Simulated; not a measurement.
# SrMg: what the functional changes

Aim: hold the geometry of SrMg and change the functional (LDA, PBEsol, r²SCAN), with LAPW and PAW, to see how pressure and electronic structure move. Some runs scale the volume too.

Method: DFT, scalar-relativistic, functionals as named in each step.

## (1) The starting structure

It takes space group Pm-3m (No. 221, cubic). Conventional cell: a = 3.900 Å, b = 3.900 Å, c = 3.900 Å, α = 90.00°, β = 90.00°, γ = 90.00°. Sr (site symmetry m-3m) is surrounded by 8 Mg at 3.38 Å. Around Mg (site symmetry m-3m) lie 8 Sr at 3.38 Å.

As a file:

```
Sr Mg
1.0
     3.90000    0.00000    0.00000
     0.00000    3.90000    0.00000
     0.00000    0.00000    3.90000
Sr Mg
1 1
Cartesian
  1.9500 1.9500 1.9500
  0.0000 0.0000 0.0000
```

Atoms are numbered in the order of the input: Sr1, Mg2.

## (2) LDA, LAPW

File input.yaml:

```yaml
crystal:
  lattice:
    - [3.9, 0.0, 0.0]
    - [0.0, 3.9, 0.0]
    - [0.0, 0.0, 3.9]
  atoms:
    - { symbol: Sr, position: [0.5, 0.5, 0.5] }
    - { symbol: Mg, position: [0.0, 0.0, 0.0] }
kpoints:
  mp_grid: { grid: [11, 11, 11] }
  band_path:
    path:
      - [0.0, 0.0, 0.0]
      - [0.0, 0.5, 0.0]
      - [0.5, 0.5, 0.0]
      - [0.0, 0.0, 0.0]
      - [0.5, 0.5, 0.5]
      - [0.0, 0.5, 0.0]
      - [0.5, 0.5, 0.5]
      - [0.5, 0.5, 0.0]
    npoints: 5
scf:
  occupations: { method: fermi_dirac, width: 0.08 }
hamiltonian:
  xc: lda
  pseudopotentials: { kind: all_electron, lapw: { basis_error: 0.00025 } }
output:
  forces: true
  stress: true
  eigenvalues: true
```

Output, shortened:

```text
LAPW: plane waves up to 5.881 Å⁻¹, error target 2.5e-4 eV per atom; small_component_spin mean_spin; Mg in spheres of 1.589 Å, 10 of its electrons in bands, Dirac shells []; Sr in spheres of 1.789 Å, 20 of its electrons in bands, Dirac shells []
[...]
Pseudopotentials: kind: all_electron
Pseudopotential: Sr, LAPW, valence charge 20, Koelling and Harmon's equation, gaussian nucleus
Pseudopotential: Mg, LAPW, valence charge 10, Koelling and Harmon's equation, gaussian nucleus
Functional definition: SPW92
[...]
Crystal: 2 atoms, lattice volume = 59.319 Å³
Basis set: ecut = 131.78978378753777 eV, 203 PW (Γ), exchange–correlation at level 2
Bands: 19, of which v1, the nominal top of the filled ones, is band 15 counted from 1 (14 counted from 0)
Symmetry: 48 space group operations
Space group: Pm-3m (ITA 221), of the structure as read, at distance tolerance 3.9e-5 Å
k-points: 56 of 1331
[...]
SCF iter   1: F=—  HF=-91848.682309 eV  |F-HF|=—  |Δ(HF+E_count)|=         —  Δρ=5.96e-3  dr2=2.31e-2  ethr=7.71e-5  ⟨swp⟩=3.2  Hψ=7168  notcnv=0
[...]
SCF iter   9: F=-91848.664714 eV  HF=-91848.664714 eV  |F-HF|=3.01e-9  |Δ(HF+E_count)|=   5.91e-8  Δρ=3.00e-6  dr2=1.27e-8  ethr=3.77e-10  ⟨swp⟩=2.3  Hψ=3245  notcnv=0
[...]
NSCF: frozen V_eff on 36 k-points
SCF converged after 9 iterations
Free energy (F): -91848.664714 eV
[...]
E sigma→0 (E₀):  -91848.649346 eV
Entropy (-TS):   -0.030737 eV (-15.369 meV/atom)
Fermi energy:    7.662483 eV
[...]
--- Forces (eV/Å), atoms counted from 1 ---
  atom   1  Sr     0.00000000    -0.00000000     0.00000000
  atom   2  Mg    -0.00000000    -0.00000000    -0.00000000
[...]
--- Stress (GPa, compression-positive) ---
        3.507287       0.000000       0.000000
        0.000000       3.507287       0.000000
        0.000000       0.000000       3.507287
  P = ⅓ Tr σ = 3.5073 GPa (35.073 kbar)
--- Band table (eV; the first three rows and the last of 56) ---
  k-point 0: bands = ["-114.8564", "-114.8564", "-114.8539", "-114.8539", "-114.8539", "-67.3799", "-34.8015", "-34.8015", "-34.8015", "-27.7729", "-9.7497", "-9.7497", "-9.7497", "2.4219", "8.3053", "8.3053", "12.1007", "12.1007", "12.1007"]
[...]
```

It took 6 s on 1 thread, shared host.

In short: pressure 3.51 GPa; no gap.

## (3) LDA, PAW

Edit input.yaml of step 2 so:

```diff
@@ -25,3 +25,3 @@
   xc: lda
-  pseudopotentials: { kind: all_electron, lapw: { basis_error: 0.00025 } }
+  pseudopotentials: { kind: paw }
 output:
@@ -30 +30,2 @@
   eigenvalues: true
+  efg: { contact_densities: true }
```

Output, shortened:

```text
Sr: output.efg is read without spin–orbit coupling, which moves field gradients at and beside such atoms by some per cent and up to a factor of two; PAW files take it under magnetization.noncollinear and magnetization.spin_orbit
[...]
Pseudopotentials: kind: paw
Pseudopotential: Sr, paw, valence charge 10, recommended cutoff 420 eV (normal)
Pseudopotential: Mg, paw, valence charge 10, recommended cutoff 420 eV (normal)
[... 1 set-up line as earlier in the session ...]
[...]
Crystal: 2 atoms, lattice volume = 59.319 Å³
Basis set: ecut = 420 eV, 1189 PW (Γ)
Bands: 14, of which v1, the nominal top of the filled ones, is band 10 counted from 1 (9 counted from 0)
[... 2 set-up lines as earlier in the session ...]
k-points: 56 of 1331
[...]
--- Forces (eV/Å), atoms counted from 1 ---
  atom   1  Sr     0.00000000     0.00000000     0.00000000
  atom   2  Mg    -0.00000000     0.00000000    -0.00000000
[...]
--- Stress (GPa, compression-positive) ---
        3.500767       0.000000       0.000000
       -0.000000       3.500767       0.000000
        0.000000       0.000000       3.500767
  P = ⅓ Tr σ = 3.5008 GPa (35.008 kbar)
--- PAW observables at the nuclei: V_zz in 10²¹ V/m², potentials from the cell's mean, atoms counted from 1 ---
  atom   1  Sr V_zz =    +0.000000   η = 0.0000   by run symmetry: forbidden
            electrostatic potential = -5507.039387 V   contact ρ = 399284.157116 e/Å³
  atom   2  Mg V_zz =    -0.000000   η = 0.0000   by run symmetry: forbidden
            electrostatic potential = -1100.724399 V   contact ρ = 7721.044417 e/Å³
--- Band table (eV; the first three rows and the last of 56) ---
  k-point 0: bands = ["-68.1194", "-35.5482", "-35.5482", "-35.5482", "-28.5095", "-10.4847", "-10.4847", "-10.4847", "1.6883", "7.5719", "7.5719", "11.3658", "11.3658", "11.3658"]
[...]
```

It took 2.9 s on 1 thread, shared host.

This run gives: pressure 3.50 GPa; no gap.

## (4) PBEsol, LAPW

Edit input.yaml of step 3 so:

```diff
@@ -24,4 +24,4 @@
 hamiltonian:
-  xc: lda
-  pseudopotentials: { kind: paw }
+  xc: pbesol
+  pseudopotentials: { kind: all_electron, lapw: { basis_error: 0.00025 } }
 output:
@@ -30,2 +30 @@
   eigenvalues: true
-  efg: { contact_densities: true }
```

Output, shortened:

```text
LAPW: plane waves up to 5.877 Å⁻¹, error target 2.5e-4 eV per atom; small_component_spin mean_spin; Mg in spheres of 1.588 Å, 10 of its electrons in bands, Dirac shells []; Sr in spheres of 1.790 Å, 20 of its electrons in bands, Dirac shells []
[...]
[... 3 set-up lines as earlier in the session ...]
Functional definition: PBEsol
[...]
Crystal: 2 atoms, lattice volume = 59.319 Å³
Basis set: ecut = 131.60853702768728 eV, 203 PW (Γ), exchange–correlation at level 2
Bands: 19, of which v1, the nominal top of the filled ones, is band 15 counted from 1 (14 counted from 0)
[... 2 set-up lines as earlier in the session ...]
k-points: 56 of 1331
[...]
NSCF: frozen V_eff on 36 k-points
SCF converged after 8 iterations
Free energy (F): -91906.752376 eV
[...]
E sigma→0 (E₀):  -91906.736677 eV
Entropy (-TS):   -0.031399 eV (-15.699 meV/atom)
Fermi energy:    7.789046 eV
[...]
--- Forces (eV/Å), atoms counted from 1 ---
  atom   1  Sr     0.00000000    -0.00000000    -0.00000000
  atom   2  Mg    -0.00000000    -0.00000000     0.00000000
[...]
--- Stress (GPa, compression-positive) ---
        4.963433       0.000000       0.000000
        0.000000       4.963433       0.000000
        0.000000       0.000000       4.963433
  P = ⅓ Tr σ = 4.9634 GPa (49.634 kbar)
--- Band table (eV; the first three rows and the last of 56) ---
  k-point 0: bands = ["-114.5327", "-114.5327", "-114.5304", "-114.5304", "-114.5304", "-67.6084", "-34.5583", "-34.5583", "-34.5583", "-27.6143", "-9.5862", "-9.5862", "-9.5862", "2.5579", "8.4534", "8.4534", "12.2536", "12.2536", "12.2536"]
[...]
```

Wall time 5.1 s (1 thread, shared host).

Read from it: pressure 4.96 GPa; no gap.

## (5) PBEsol, PAW

Edit input.yaml of step 4 so:

```diff
@@ -25,3 +25,3 @@
   xc: pbesol
-  pseudopotentials: { kind: all_electron, lapw: { basis_error: 0.00025 } }
+  pseudopotentials: { kind: paw }
 output:
@@ -30 +30,2 @@
   eigenvalues: true
+  efg: { contact_densities: true }
```

Output, shortened:

```text
Sr: output.efg is read without spin–orbit coupling, which moves field gradients at and beside such atoms by some per cent and up to a factor of two; PAW files take it under magnetization.noncollinear and magnetization.spin_orbit
[...]
[... 4 set-up lines as earlier in the session ...]
[...]
Crystal: 2 atoms, lattice volume = 59.319 Å³
Basis set: ecut = 420 eV, 1189 PW (Γ), exchange–correlation on 54×54×54 points (8 copies of the dense FFT grid, shifted against one another)
Bands: 14, of which v1, the nominal top of the filled ones, is band 10 counted from 1 (9 counted from 0)
[... 2 set-up lines as earlier in the session ...]
k-points: 56 of 1331
[...]
--- Forces (eV/Å), atoms counted from 1 ---
  atom   1  Sr     0.00000000     0.00000000     0.00000000
  atom   2  Mg    -0.00000000     0.00000000    -0.00000000
[...]
--- Stress (GPa, compression-positive) ---
        4.968929      -0.000000       0.000000
       -0.000000       4.968929       0.000000
        0.000000       0.000000       4.968929
  P = ⅓ Tr σ = 4.9689 GPa (49.689 kbar)
--- PAW observables at the nuclei: V_zz in 10²¹ V/m², potentials from the cell's mean, atoms counted from 1 ---
  atom   1  Sr V_zz =    -0.000000   η = 0.0000   by run symmetry: forbidden
            electrostatic potential = -5506.752689 V   contact ρ = 400400.196268 e/Å³
  atom   2  Mg V_zz =    +0.000000   η = 0.0000   by run symmetry: forbidden
            electrostatic potential = -1101.178495 V   contact ρ = 7768.963205 e/Å³
--- Band table (eV; the first three rows and the last of 56) ---
  k-point 0: bands = ["-68.3039", "-35.2480", "-35.2480", "-35.2480", "-28.3456", "-10.3173", "-10.3173", "-10.3173", "1.8272", "7.7229", "7.7229", "11.5256", "11.5256", "11.5256"]
[...]
```

Run time: 2.7 s. Hardware: 1 thread, shared host.

Result: pressure 4.97 GPa; no gap.

## (6) PBEsol, LAPW, volume × 1.04

File input.yaml:

```yaml
crystal:
  lattice:
    - [3.9513216749, 0.0, 0.0]
    - [0.0, 3.9513216749, 0.0]
    - [0.0, 0.0, 3.9513216749]
  atoms:
    - { symbol: Sr, position: [0.5, 0.5, 0.5] }
    - { symbol: Mg, position: [0.0, 0.0, 0.0] }
kpoints:
  mp_grid: { grid: [11, 11, 11] }
scf:
  occupations: { method: fermi_dirac, width: 0.08 }
hamiltonian:
  xc: pbesol
  pseudopotentials: { kind: all_electron, lapw: { basis_error: 0.00025 } }
output:
  forces: true
  stress: true
  eigenvalues: true
```

Output, shortened:

```text
LAPW: plane waves up to 5.777 Å⁻¹, error target 2.5e-4 eV per atom; small_component_spin mean_spin; Mg in spheres of 1.606 Å, 10 of its electrons in bands, Dirac shells []; Sr in spheres of 1.816 Å, 20 of its electrons in bands, Dirac shells []
[...]
[... 4 set-up lines as earlier in the session ...]
[...]
Crystal: 2 atoms, lattice volume = 61.692 Å³
Basis set: ecut = 127.16569826508606 eV, 203 PW (Γ), exchange–correlation at level 2
Bands: 19, of which v1, the nominal top of the filled ones, is band 15 counted from 1 (14 counted from 0)
[... 1 set-up line as earlier in the session ...]
Space group: Pm-3m (ITA 221), of the structure as read, at distance tolerance 4.0e-5 Å
k-points: 56 of 1331
[...]
SCF iter   8: F=-91906.815296 eV  HF=-91906.815296 eV  |F-HF|=7.18e-8  |Δ(HF+E_count)|=   6.58e-8  Δρ=7.50e-6  dr2=6.95e-8  ethr=2.23e-9  ⟨swp⟩=2.0  Hψ=3228  notcnv=0
[...]
SCF converged after 8 iterations
Free energy (F): -91906.815296 eV
[...]
E sigma→0 (E₀):  -91906.799048 eV
Entropy (-TS):   -0.032496 eV (-16.248 meV/atom)
Fermi energy:    7.412278 eV
[...]
--- Forces (eV/Å), atoms counted from 1 ---
  atom   1  Sr     0.00000000    -0.00000000     0.00000000
  atom   2  Mg    -0.00000000    -0.00000000    -0.00000000
[...]
--- Stress (GPa, compression-positive) ---
        3.572728      -0.000000       0.000000
       -0.000000       3.572728       0.000000
        0.000000       0.000000       3.572728
  P = ⅓ Tr σ = 3.5727 GPa (35.727 kbar)
--- Band table (eV; the first three rows and the last of 56) ---
  k-point 0: bands = ["-115.0035", "-115.0035", "-115.0012", "-115.0012", "-115.0012", "-68.0404", "-34.9899", "-34.9899", "-34.9899", "-28.0647", "-10.0391", "-10.0391", "-10.0391", "2.2695", "8.1260", "8.1260", "11.7165", "11.7165", "11.7165"]
[...]
```

Wall time 4.3 s (1 thread, shared host).

Read from it: pressure 3.57 GPa; no gap.

## (7) PBEsol, PAW, volume × 1.04

Edit input.yaml of step 6 so:

```diff
@@ -14,3 +14,3 @@
   xc: pbesol
-  pseudopotentials: { kind: all_electron, lapw: { basis_error: 0.00025 } }
+  pseudopotentials: { kind: paw }
 output:
@@ -19 +19,2 @@
   eigenvalues: true
+  efg: { contact_densities: true }
```

Output, shortened:

```text
Sr: output.efg is read without spin–orbit coupling, which moves field gradients at and beside such atoms by some per cent and up to a factor of two; PAW files take it under magnetization.noncollinear and magnetization.spin_orbit
[...]
[... 4 set-up lines as earlier in the session ...]
[...]
Crystal: 2 atoms, lattice volume = 61.692 Å³
Basis set: ecut = 420 eV, 1213 PW (Γ), exchange–correlation on 54×54×54 points (8 copies of the dense FFT grid, shifted against one another)
Bands: 14, of which v1, the nominal top of the filled ones, is band 10 counted from 1 (9 counted from 0)
[... 2 set-up lines as earlier in the session ...]
k-points: 56 of 1331
[...]
--- Forces (eV/Å), atoms counted from 1 ---
  atom   1  Sr    -0.00000000    -0.00000000     0.00000000
  atom   2  Mg     0.00000000     0.00000000    -0.00000000
[...]
--- Stress (GPa, compression-positive) ---
        3.578084      -0.000000       0.000000
        0.000000       3.578084       0.000000
        0.000000       0.000000       3.578084
  P = ⅓ Tr σ = 3.5781 GPa (35.781 kbar)
--- PAW observables at the nuclei: V_zz in 10²¹ V/m², potentials from the cell's mean, atoms counted from 1 ---
  atom   1  Sr V_zz =    +0.000000   η = 0.0000   by run symmetry: forbidden
            electrostatic potential = -5506.274799 V   contact ρ = 400399.391971 e/Å³
  atom   2  Mg V_zz =    -0.000000   η = 0.0000   by run symmetry: forbidden
            electrostatic potential = -1100.720288 V   contact ρ = 7768.816445 e/Å³
--- Band table (eV; the first three rows and the last of 56) ---
  k-point 0: bands = ["-68.7084", "-35.6521", "-35.6521", "-35.6521", "-28.7684", "-10.7425", "-10.7425", "-10.7425", "1.5666", "7.4233", "7.4233", "11.0163", "11.0163", "11.0163"]
[...]
```

Run time: 2.2 s. Hardware: 1 thread, shared host.

This run gives: pressure 3.58 GPa; no gap.

## (8) r²SCAN, LAPW

File input.yaml:

```yaml
crystal:
  lattice:
    - [3.9, 0.0, 0.0]
    - [0.0, 3.9, 0.0]
    - [0.0, 0.0, 3.9]
  atoms:
    - { symbol: Sr, position: [0.5, 0.5, 0.5] }
    - { symbol: Mg, position: [0.0, 0.0, 0.0] }
kpoints:
  mp_grid: { grid: [11, 11, 11] }
  band_path:
    path:
      - [0.0, 0.0, 0.0]
      - [0.0, 0.5, 0.0]
      - [0.5, 0.5, 0.0]
      - [0.0, 0.0, 0.0]
      - [0.5, 0.5, 0.5]
      - [0.0, 0.5, 0.0]
      - [0.5, 0.5, 0.5]
      - [0.5, 0.5, 0.0]
    npoints: 5
scf:
  occupations: { method: fermi_dirac, width: 0.08 }
hamiltonian:
  xc: r2scan
  pseudopotentials: { kind: all_electron, lapw: { basis_error: 0.00025 } }
output:
  forces: true
  stress: true
  eigenvalues: true
```

Output, shortened:

```text
LAPW: plane waves up to 5.881 Å⁻¹, error target 2.5e-4 eV per atom; small_component_spin mean_spin; Mg in spheres of 1.586 Å, 10 of its electrons in bands, Dirac shells []; Sr in spheres of 1.791 Å, 20 of its electrons in bands, Dirac shells []
[...]
[... 3 set-up lines as earlier in the session ...]
Functional definition: r2SCAN
[...]
Crystal: 2 atoms, lattice volume = 59.319 Å³
Basis set: ecut = 131.7594721789014 eV, 203 PW (Γ), exchange–correlation at level 3
Bands: 19, of which v1, the nominal top of the filled ones, is band 15 counted from 1 (14 counted from 0)
[... 2 set-up lines as earlier in the session ...]
k-points: 56 of 1331
[...]
NSCF: frozen V_eff on 36 k-points
SCF converged after 9 iterations
Free energy (F): -91987.417670 eV
[...]
E sigma→0 (E₀):  -91987.401687 eV
Entropy (-TS):   -0.031966 eV (-15.983 meV/atom)
Fermi energy:    7.884264 eV
[...]
--- Forces (eV/Å), atoms counted from 1 ---
  atom   1  Sr     0.00000000    -0.00000000    -0.00000000
  atom   2  Mg    -0.00000000     0.00000000    -0.00000000
[...]
--- Stress (GPa, compression-positive) ---
        6.725298       0.000000       0.000000
        0.000000       6.725298       0.000000
        0.000000       0.000000       6.725298
  P = ⅓ Tr σ = 6.7253 GPa (67.253 kbar)
--- Band table (eV; the first three rows and the last of 56) ---
  k-point 0: bands = ["-116.4818", "-116.4818", "-116.4809", "-116.4809", "-116.4809", "-70.8661", "-35.9770", "-35.9770", "-35.9770", "-28.9300", "-10.2657", "-10.2657", "-10.2657", "2.3868", "8.7553", "8.7553", "12.6025", "12.6025", "12.6025"]
[...]
```

Run time: 7.8 s. Hardware: 1 thread, shared host.

This run gives: pressure 6.73 GPa; no gap.

## (9) r²SCAN, PAW

Edit input.yaml of step 8 so:

```diff
@@ -25,3 +25,3 @@
   xc: r2scan
-  pseudopotentials: { kind: all_electron, lapw: { basis_error: 0.00025 } }
+  pseudopotentials: { kind: paw }
 output:
@@ -30 +30,2 @@
   eigenvalues: true
+  efg: { contact_densities: true }
```

Output, shortened:

```text
Sr: output.efg is read without spin–orbit coupling, which moves field gradients at and beside such atoms by some per cent and up to a factor of two; PAW files take it under magnetization.noncollinear and magnetization.spin_orbit
[...]
[... 1 set-up line as earlier in the session ...]
Pseudopotential: Sr, paw, valence charge 10, recommended cutoff 500 eV (meta_gga)
Pseudopotential: Mg, paw, valence charge 10, recommended cutoff 500 eV (meta_gga)
[... 1 set-up line as earlier in the session ...]
[...]
Crystal: 2 atoms, lattice volume = 59.319 Å³
Basis set: ecut = 500 eV, 1503 PW (Γ), exchange–correlation on 120×120×120 points (64 copies of the dense FFT grid, shifted against one another)
Bands: 14, of which v1, the nominal top of the filled ones, is band 10 counted from 1 (9 counted from 0)
[... 2 set-up lines as earlier in the session ...]
[...]
--- Forces (eV/Å), atoms counted from 1 ---
  atom   1  Sr     0.00000000    -0.00000000     0.00000000
  atom   2  Mg    -0.00000000     0.00000000     0.00000000
[...]
--- Stress (GPa, compression-positive) ---
        6.728842       0.000000       0.000000
        0.000000       6.728842       0.000000
        0.000000       0.000000       6.728842
  P = ⅓ Tr σ = 6.7288 GPa (67.288 kbar)
--- PAW observables at the nuclei: V_zz in 10²¹ V/m², potentials from the cell's mean, atoms counted from 1 ---
  atom   1  Sr V_zz =    +0.000000   η = 0.0000   by run symmetry: forbidden
            electrostatic potential = -5506.409840 V   contact ρ = 400773.453592 e/Å³
  atom   2  Mg V_zz =    -0.000000   η = 0.0000   by run symmetry: forbidden
            electrostatic potential = -1102.408906 V   contact ρ = 7788.491392 e/Å³
--- Band table (eV; the first three rows and the last of 56) ---
  k-point 0: bands = ["-71.4734", "-36.5737", "-36.5737", "-36.5737", "-29.6543", "-10.9913", "-10.9913", "-10.9913", "1.6594", "8.0262", "8.0262", "11.8719", "11.8719", "11.8719"]
[...]
```

Run time: 5.1 s. Hardware: 1 thread, shared host.

This run gives: pressure 6.73 GPa; no gap.

## (10) Comparison

| run | pressure (GPa) | SCF cycles, all passes |
| --- | --- | --- |
| LDA, LAPW | 3.51 | 9 |
| LDA, PAW | 3.50 | 6 |
| PBEsol, LAPW | 4.96 | 8 |
| PBEsol, PAW | 4.97 | 6 |
| PBEsol, LAPW, volume × 1.04 | 3.57 | 8 |
| PBEsol, PAW, volume × 1.04 | 3.58 | 6 |
| r²SCAN, LAPW | 6.73 | 9 |
| r²SCAN, PAW | 6.73 | 6 |

## (11) Outcome

| quantity | value |
| --- | --- |
| pressure, LDA (LAPW) | 3.51 GPa |
| pressure, PBEsol (LAPW) | 4.96 GPa |
| pressure, r²SCAN (LAPW) | 6.73 GPa |
| pressure, PBEsol, LAPW, volume × 1.04 | 3.57 GPa |

**Reading.** At the same cell the pressure rises in the order LDA (3.5 GPa) < PBEsol (5.0 GPa) < r²SCAN (6.7 GPa) (LAPW): the lower it is, the smaller the cell that the functional wants. Over the pairs set side by side here (LDA, PBEsol, PBEsol, r²SCAN), PAW stays within 0.01 GPa of LAPW.
